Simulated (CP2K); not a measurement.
# C2H4OSi (SMILES C1=C[SiH2]O1): levels of theory compared

Wanted: a comparison of 3 runs (MNDO, PM3, GFN2-xTB) of C2H4OSi. 

Program for the calculation: CP2K 2026.2.

3 further runs of the same task are left out: 2 that didn't finish, 1 set aside as unsound or not needed.

## (1) The system as given

C2H4OSi has 8 atoms, charge 0, and is taken as a singlet. SMILES: `C1=C[SiH2]O1`. The shape is that of a GFN2-xTB optimisation.

Bond lengths: C1–C2 1.334 Å, C2–Si3 1.886 Å, C1–O4 1.379 Å, Si3–O4 1.707 Å, C1–H5 1.077 Å, C2–H6 1.071 Å, Si3–H7 1.452 Å, Si3–H8 1.452 Å. Some angles: C1–C2–Si3 85.8°, C2–C1–O4 107.6°, C2–Si3–O4 74.9°, C1–O4–Si3 91.8°, C1–C2–H6 129.5°, Si3–C2–H6 144.7°, C2–C1–H5 135.0°, O4–C1–H5 117.5°, C2–Si3–H7 118.3°, C2–Si3–H8 118.1°.

## (2) Energy and gradient at MNDO (run 1)

Input file job.py:

```python
import numpy as np
from ase import Atoms
from ase.calculators.cp2k import CP2K

atoms = Atoms(['C', 'C', 'Si', 'O', 'H', 'H', 'H', 'H'],
              positions=[(-0.678560, 0.805690, -0.477310),
                         (0.209430, 0.841220, 0.517270),
                         (0.461070, -0.995330, 0.171750),
                         (-0.714940, -0.487280, -0.956710),
                         (-1.324770, 1.528370, -0.946960),
                         (0.511990, 1.664470, 1.131750),
                         (1.663770, -1.404480, -0.531430),
                         (-0.128000, -1.952660, 1.091640)])
atoms.set_cell([15.0, 15.6, 14.1])
atoms.center()
cp2k_input = """
&FORCE_EVAL
  METHOD QS
  &DFT
    CHARGE 0
    MULTIPLICITY 1
    &QS
      METHOD MNDO
      EPS_DEFAULT 1.0E-10
      &SE
        &COULOMB
          CUTOFF [angstrom] 50
          RC_RANGE [angstrom] 0
        &END COULOMB
        &EXCHANGE
          CUTOFF [angstrom] 50
          RC_RANGE [angstrom] 0
        &END EXCHANGE
      &END SE
    &END QS
    &POISSON
      PERIODIC NONE
      POISSON_SOLVER ANALYTIC
    &END POISSON
    &SCF
      SCF_GUESS ATOMIC
      EPS_SCF 1.0E-07
      MAX_SCF 150
      ADDED_MOS 6
      &DIAGONALIZATION
        ALGORITHM STANDARD
      &END DIAGONALIZATION
      &MIXING
        METHOD DIRECT_P_MIXING
        ALPHA 0.4
      &END MIXING
      &SMEAR ON
        METHOD FERMI_DIRAC
        ELECTRONIC_TEMPERATURE [K] 300
      &END SMEAR
    &END SCF
    &PRINT
      &MOMENTS
        PERIODIC F
        REFERENCE COM
        MAX_MOMENT 1
      &END MOMENTS
      &MO ON
        ENERGIES T
        OCCUPATION_NUMBERS T
        NDIGITS 6
        &EACH
          QS_SCF 0
        &END EACH
        ADD_LAST NUMERIC
      &END MO
      &HIRSHFELD OFF
      &END HIRSHFELD
    &END PRINT
  &END DFT
  &SUBSYS
  &END SUBSYS
&END FORCE_EVAL
"""
cp2k = CP2K(command="cp2k.psmp -s", label="gas", inp=cp2k_input, basis_set=None, basis_set_file=None, potential_file=None, pseudo_potential=None, xc=None, cutoff=None, max_scf=None, charge=None, uks=False,
            force_eval_method=None, print_level="LOW", poisson_solver=None, stress_tensor=False)
atoms.calc = cp2k
print("E / eV:", round(atoms.get_potential_energy(), 6))
forces = atoms.get_forces()
print(np.array2string(forces, precision=5, suppress_small=True))
print("largest force / (eV/A): %.4f" % np.linalg.norm(forces, axis=1).max())
```

The run is started by

```bash
OMP_NUM_THREADS=1 python job.py
```

What it wrote:

```text
E / eV: -721.563955
[[-1.29472 -0.59934 -1.63568]
 [ 1.38758 -1.76621  0.93078]
 [ 0.5724   0.25232  0.73143]
 [-0.25155  0.71089 -0.03454]
 [-0.22855  0.33624 -0.13819]
 [ 0.11866 -0.07316  0.1065 ]
 [-1.12795  0.27011  0.90704]
 [ 0.82412  0.86916 -0.86735]]
largest force / (eV/A): 2.4313
```

gas.out:

```text
CP2K| version string:                                       CP2K version 2026.2
 CP2K| Input file name                                                   gas.inp

[... 19 lines left out ...]
 *** WARNING in qs_kind_types.F:2264 :: Information provided in the input ***
[... 5 lines left out ...]
 *** WARNING in qs_kind_types.F:2264 :: Information provided in the input ***
[... 80 lines left out ...]
  *** SCF run converged in    17 steps ***
[... 6 lines left out ...]
  Fermi energy:                                                 0.01015061542127
[... 4 lines left out ...]
  Heat of formation [kcal/mol]:                               -25.09785666743798
[... 14 lines left out ...]
 SE_DIPOLE| Moment [a.u.]          -0.45757715       0.18120154      -0.44312791
[... 1 line left out ...]
 SE_DIPOLE| Derivative [a.u.]       0.00000000       0.00000000       0.00000000
[... 27 lines left out ...]
 -------------------------------------------------------------------------------
```

Run time: 1.2 s. Hardware: 1 thread of Arm Neoverse N1, shared host; peak memory 0.14 GiB.

## (3) Energy and forces at PM3 (run 2)

Input file molecule.xyz:

```xyz
8

C     -0.678560     0.805690    -0.477310
C      0.209430     0.841220     0.517270
Si     0.461070    -0.995330     0.171750
O     -0.714940    -0.487280    -0.956710
H     -1.324770     1.528370    -0.946960
H      0.511990     1.664470     1.131750
H      1.663770    -1.404480    -0.531430
H     -0.128000    -1.952660     1.091640
```

Input file job.inp:

```
&FORCE_EVAL
    METHOD Quickstep
    &DFT
        CHARGE 0
        MULTIPLICITY 1
        &QS
            METHOD PM3
            EPS_DEFAULT 1.0E-10
            &SE
                &COULOMB
                    CUTOFF [angstrom] 50
                    RC_RANGE [angstrom] 0
                &END
                &EXCHANGE
                    CUTOFF [angstrom] 50
                    RC_RANGE [angstrom] 0
                &END
            &END
        &END
        # no periodic images
        &POISSON
            PERIODIC NONE
            POISSON_SOLVER ANALYTIC
        &END
        &SCF
            SCF_GUESS ATOMIC
            EPS_SCF 1.0E-07
            MAX_SCF 25
            &OT ON
                MINIMIZER DIIS
                PRECONDITIONER FULL_SINGLE_INVERSE
                STEPSIZE 0.02
            &END
            &OUTER_SCF
                EPS_SCF 1.0E-07
                MAX_SCF 3
            &END
        &END
        # extra output
        &PRINT
            &MOMENTS
                PERIODIC F
                REFERENCE COM
                MAX_MOMENT 1
            &END
            &MO_CUBES
                NLUMO 3
                NHOMO -1
                WRITE_CUBE F
            &END
            &HIRSHFELD OFF
            &END
        &END
    &END
    &SUBSYS
        &CELL
            ABC [angstrom] 15 15.6 14.1
            PERIODIC NONE
        &END
        &TOPOLOGY
            COORD_FILE_NAME molecule.xyz
            COORD_FILE_FORMAT XYZ
            &CENTER_COORDINATES
            &END
        &END
    &END
    # extra output
    &PRINT
        &FORCES ON
        &END
    &END
&END

&GLOBAL
    PROJECT job
    RUN_TYPE ENERGY_FORCE
    PRINT_LEVEL MEDIUM
&END
```

The run is started by

```bash
OMP_NUM_THREADS=1 cp2k.psmp -i job.inp > job.out 2>&1
```

What it wrote:

```text
CP2K| version string:                                       CP2K version 2026.2
[...]
 GLOBAL| Method name                                                        CP2K
[...]
 GLOBAL| Run type                                                   ENERGY_FORCE
[...]
                             - Atoms:                                          8
[...]
                             - Spherical basis functions:                     20
[...]
 Number of electrons:                                                         22
[...]
     1 OT DIIS     0.20E-01    0.0     0.39808988       -19.7980142276 -1.98E+01
[...]
    20 OT DIIS     0.20E-01    0.0     0.00000010       -24.3847593810 -6.06E-12
  *** SCF run converged in    20 steps ***
  Core-core repulsion energy [eV]:                           1213.27806696904281
  Core Hamiltonian energy [eV]:                             -1038.26971710967814
  Two-electron integral energy [eV]:                        -1677.10279525061560
  Electronic energy [eV]:                                   -1876.82111473498617
  Total energy [eV]:                                         -663.54304776594313
  Atomic reference energy [eV]:                               663.02490375884088
  Heat of formation [kcal/mol]:                               -11.94868560628561
[...]
 SE_DIPOLE| Moment [Debye]         -0.74892216       0.17736018      -0.76729778
 SE_DIPOLE| Derivative [a.u.]       0.00000000       0.00000000       0.00000000
 *** WARNING in qs_scf_post_se.F:140 :: Printing of MO cube files not ***
 *** implemented for Semi-Empirical method.                           ***
 ENERGY| Total FORCE_EVAL ( QS ) energy [hartree]            -24.384759380992403
 FORCES| Atomic forces [hartree/bohr]
 FORCES|   Atom     x               y               z               |f|
 FORCES|      1 -1.14907883E-02 -4.82496674E-03 -1.43336388E-02   1.89939917E-02
 FORCES|      2  1.84463433E-02 -5.94481230E-03  1.82902767E-02   2.66485008E-02
 FORCES|      3  1.15412129E-02  8.21491531E-03  1.57295337E-02   2.11684354E-02
 FORCES|      4 -3.04339460E-02  8.40427690E-03 -3.07653221E-02   4.40835796E-02
 FORCES|      5 -4.55469360E-03  4.86511566E-03 -3.37885436E-03   7.47203058E-03
 FORCES|      6  2.85900216E-03  2.31544752E-03  3.95142222E-03   5.39897473E-03
 FORCES|      7  1.20149718E-02 -4.93969642E-03  6.11615154E-04   1.30051613E-02
 FORCES|      8  1.61789789E-03 -8.09027993E-03  9.89496753E-03   1.28833460E-02
 FORCES| Sum    -1.66533454E-16  2.22044605E-16  8.04911693E-16
 FORCES| Total atomic force                                       8.51422358E-16
[...]
```

It took 1.1 s on 1 thread of Arm Neoverse N1, shared host; peak memory 0.14 GiB.

## (4) Energy and forces at GFN2-xTB (run 3)

Input file molecule.pdb:

```
HETATM    1 C    MOL A   1      -0.679   0.806  -0.477  1.00  0.00           C
HETATM    2 C    MOL A   1       0.209   0.841   0.517  1.00  0.00           C
HETATM    3 Si   MOL A   1       0.461  -0.995   0.172  1.00  0.00          SI
HETATM    4 O    MOL A   1      -0.715  -0.487  -0.957  1.00  0.00           O
HETATM    5 H    MOL A   1      -1.325   1.528  -0.947  1.00  0.00           H
HETATM    6 H    MOL A   1       0.512   1.664   1.132  1.00  0.00           H
HETATM    7 H    MOL A   1       1.664  -1.404  -0.531  1.00  0.00           H
HETATM    8 H    MOL A   1      -0.128  -1.953   1.092  1.00  0.00           H
END
```

Input file run.inp:

```
&GLOBAL
  PROJECT run
  RUN_TYPE ENERGY_FORCE
  PRINT_LEVEL MEDIUM
&END GLOBAL
&FORCE_EVAL
  METHOD QS
  &DFT
    &QS
      METHOD XTB
      EPS_DEFAULT 1.0E-10
      &XTB
        GFN_TYPE TBLITE
        &TBLITE
          METHOD GFN2
        &END TBLITE
        CHECK_ATOMIC_CHARGES F
      &END XTB
    &END QS
    &POISSON
      PERIODIC NONE
      POISSON_SOLVER ANALYTIC
    &END POISSON
    &SCF
      SCF_GUESS ATOMIC
      EPS_SCF 1.0E-07
      MAX_SCF 150
      ADDED_MOS 4
      &DIAGONALIZATION
        ALGORITHM STANDARD
      &END DIAGONALIZATION
      &MIXING
        METHOD DIRECT_P_MIXING
        ALPHA 0.4
      &END MIXING
      &SMEAR ON
        METHOD FERMI_DIRAC
        ELECTRONIC_TEMPERATURE [K] 300
      &END SMEAR
    &END SCF
    &PRINT
      &MOMENTS
        PERIODIC F
        REFERENCE COM
        MAX_MOMENT 1
      &END MOMENTS
      &MO ON
        ENERGIES T
        OCCUPATION_NUMBERS T
        NDIGITS 6
        &EACH
          QS_SCF 0
        &END EACH
        ADD_LAST NUMERIC
      &END MO
      &HIRSHFELD OFF
      &END HIRSHFELD
    &END PRINT
  &END DFT
  &SUBSYS
    &CELL
      ABC 11 11.6 10.1
      PERIODIC NONE
    &END CELL
    &TOPOLOGY
      COORD_FILE_NAME molecule.pdb
      COORD_FILE_FORMAT PDB
      CONN_FILE_FORMAT OFF
      &CENTER_COORDINATES
      &END CENTER_COORDINATES
    &END TOPOLOGY
  &END SUBSYS
  &PRINT
    &FORCES ON
    &END FORCES
  &END PRINT
&END FORCE_EVAL
```

The run is started by

```bash
OMP_NUM_THREADS=1 cp2k.psmp -i run.inp -o run.out
```

What it wrote:

```text
CP2K| version string:                                       CP2K version 2026.2
[...]
 GLOBAL| Method name                                                        CP2K
[...]
 GLOBAL| Run type                                                   ENERGY_FORCE
[...]
                             - Atoms:                                          8
[...]
                             - Spherical basis functions:                     25
[...]
 Number of electrons:                                                         22
[...]
  *** SCF run converged in    22 steps ***
[...]
  Fermi energy:                                                -0.25672833839864
[...]
 TB_DIPOLE| Moment [Debye]          1.56676976      -0.64770150       1.51197699
 TB_DIPOLE| Derivative [a.u.]       0.00000000       0.00000000       0.00000000
[...]
 ENERGY| Total FORCE_EVAL ( QS ) energy [hartree]            -12.085554021861840
 FORCES| Atomic forces [hartree/bohr]
 FORCES|   Atom     x               y               z               |f|
 FORCES|      1  1.97770468E-04 -3.82797619E-04 -2.43532915E-05   4.31555625E-04
 FORCES|      2  1.42106411E-04  7.88003702E-04  4.27893170E-04   9.07874788E-04
 FORCES|      3 -1.74555929E-04 -5.44163853E-04 -2.08126831E-05   5.71854211E-04
 FORCES|      4 -6.93500342E-05 -1.84674133E-04 -4.71471573E-05   2.02822131E-04
 FORCES|      5 -1.94285765E-04  2.18827234E-04 -9.99333861E-05   3.09223218E-04
 FORCES|      6 -1.30975918E-05 -8.76802454E-05 -3.57221728E-05   9.55795270E-05
 FORCES|      7  2.22039111E-05  8.92383531E-06  2.62909051E-07   2.39315195E-05
 FORCES|      8  8.92085308E-05  1.83561078E-04 -2.00187388E-04   2.85880782E-04
 FORCES| Sum    -2.59937471E-17 -1.50026476E-16  3.72965547E-17
 FORCES| Total atomic force                                       1.56763042E-16
[...]
```

It took 0.42 s on 1 thread of Arm Neoverse N1, shared host; peak memory 0.14 GiB.

## (5) All runs side by side

```tsv
run	level	iteration cap	solver	energy (Eh)	dipole moment (D)	HOMO energy (eV)	LUMO energy (eV)	wall time
1	MNDO	150	DIAG	-26.516989	1.68	-9.29	1.17	1.2 s
2	PM3	25	OT	-24.384759	1.09	–	–	1.1 s
3	GFN2-xTB	150	DIAG	-12.085554	2.27	-10.37	-6.09	0.42 s
```

## (6) Results

| quantity | value |
| --- | --- |
| run 3: total energy | -12.08555 Eh |
| run 3: dipole moment (from atomic charges alone) | 2.27 D |
| run 3: HOMO energy | -10.37 eV |
| run 3: LUMO energy | -6.09 eV |
| run 3: HOMO–LUMO gap | 4.28 eV |
| run 3: largest force on an atom | 0.047 eV/Å |

What this shows: The dipole moment (its size) runs from 1.09 D (PM3) to 2.27 D (GFN2-xTB). Some of these are taken from atomic charges alone. Force-field and semi-empirical energies have zeros of their own, so their totals don't compare. All runs together took 2.7 s, the longest 1.2 s.
